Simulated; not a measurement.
# BaGaSnH: the cost of one run

Method: DFT PBEsol, all-electron LAPW, scalar-relativistic unless said.

### 1 The starting structure

Symmetry: P3m1, No. 156, trigonal system. Conventional cell: a = 4.531 Å, b = 4.531 Å, c = 5.212 Å, α = 90.00°, β = 90.00°, γ = 120.00°. Ba (site symmetry 3m) has 3 H at 2.65 Å as nearest neighbours. Around Ga (site symmetry 3m) lie 1 H at 1.73 Å. Around Sn (site symmetry 3m) lie 3 Ga at 2.70 Å. H (site symmetry 3m) is surrounded by 1 Ga at 1.73 Å.

Coordinates:

```xyz
4
Lattice="4.5312 0.0000 0.0000 -2.2656 3.9241 0.0000 0.0000 0.0000 5.2124" Properties=species:S:1:pos:R:3 pbc="T T T"
Ba    0.0000    2.6161    0.0014
Ga    0.0000    0.0000    3.0418
Sn    2.2656    1.3080    2.3817
H     0.0000    0.0000    4.7722
```

Cartesian axes are those of the input's lattice vectors. The structure goes back to a database entry.

### 2 Reference run, fine mesh, LAPW

File input.yaml:

```yaml
crystal:
  lattice:
    - [4.53120848406, 0.0, 0.0]
    - [-2.26560424203, 3.92414165704, 0.0]
    - [0.0, 0.0, 5.21238792071]
  atoms:
    - { symbol: Ba, position: [0.333333333333, 0.666666666667, 0.000259196966] }
    - { symbol: Ga, position: [0.0, 0.0, 0.583563871925] }
    - { symbol: Sn, position: [0.666666666667, 0.333333333333, 0.456927448677] }
    - { symbol: H, position: [0.0, 0.0, 0.915549482431] }
kpoints:
  mp_grid: { grid: [8, 8, 6] }
scf:
  occupations: { method: fixed }
hamiltonian:
  xc: pbesol
  pseudopotentials: { kind: all_electron, lapw: { basis_error: 0.001 } }
output:
  forces: true
  stress: true
  eigenvalues: true
  eigenstates:
    nscf_kmesh: { grid: [10, 10, 6] }
    de_dk: true
    e_range: [-9, 10.31644379768]
checkpoint:
  write: ck
  write_wavefunctions: false
```

The run is started by

```sh
$ dft run input.yaml --threads 1 --pin off --max-ram 3072MiB --backend cpu --events-out ev --progress --plain --runs-dir out
```

**Question.** How long does this run take on 1 thread of Intel Xeon Platinum 8259CL at 2.50GHz (Skylake/Cascade Lake), shared host, and how much memory does it need?

About 3.6 min, with a peak of 0.72 GiB.
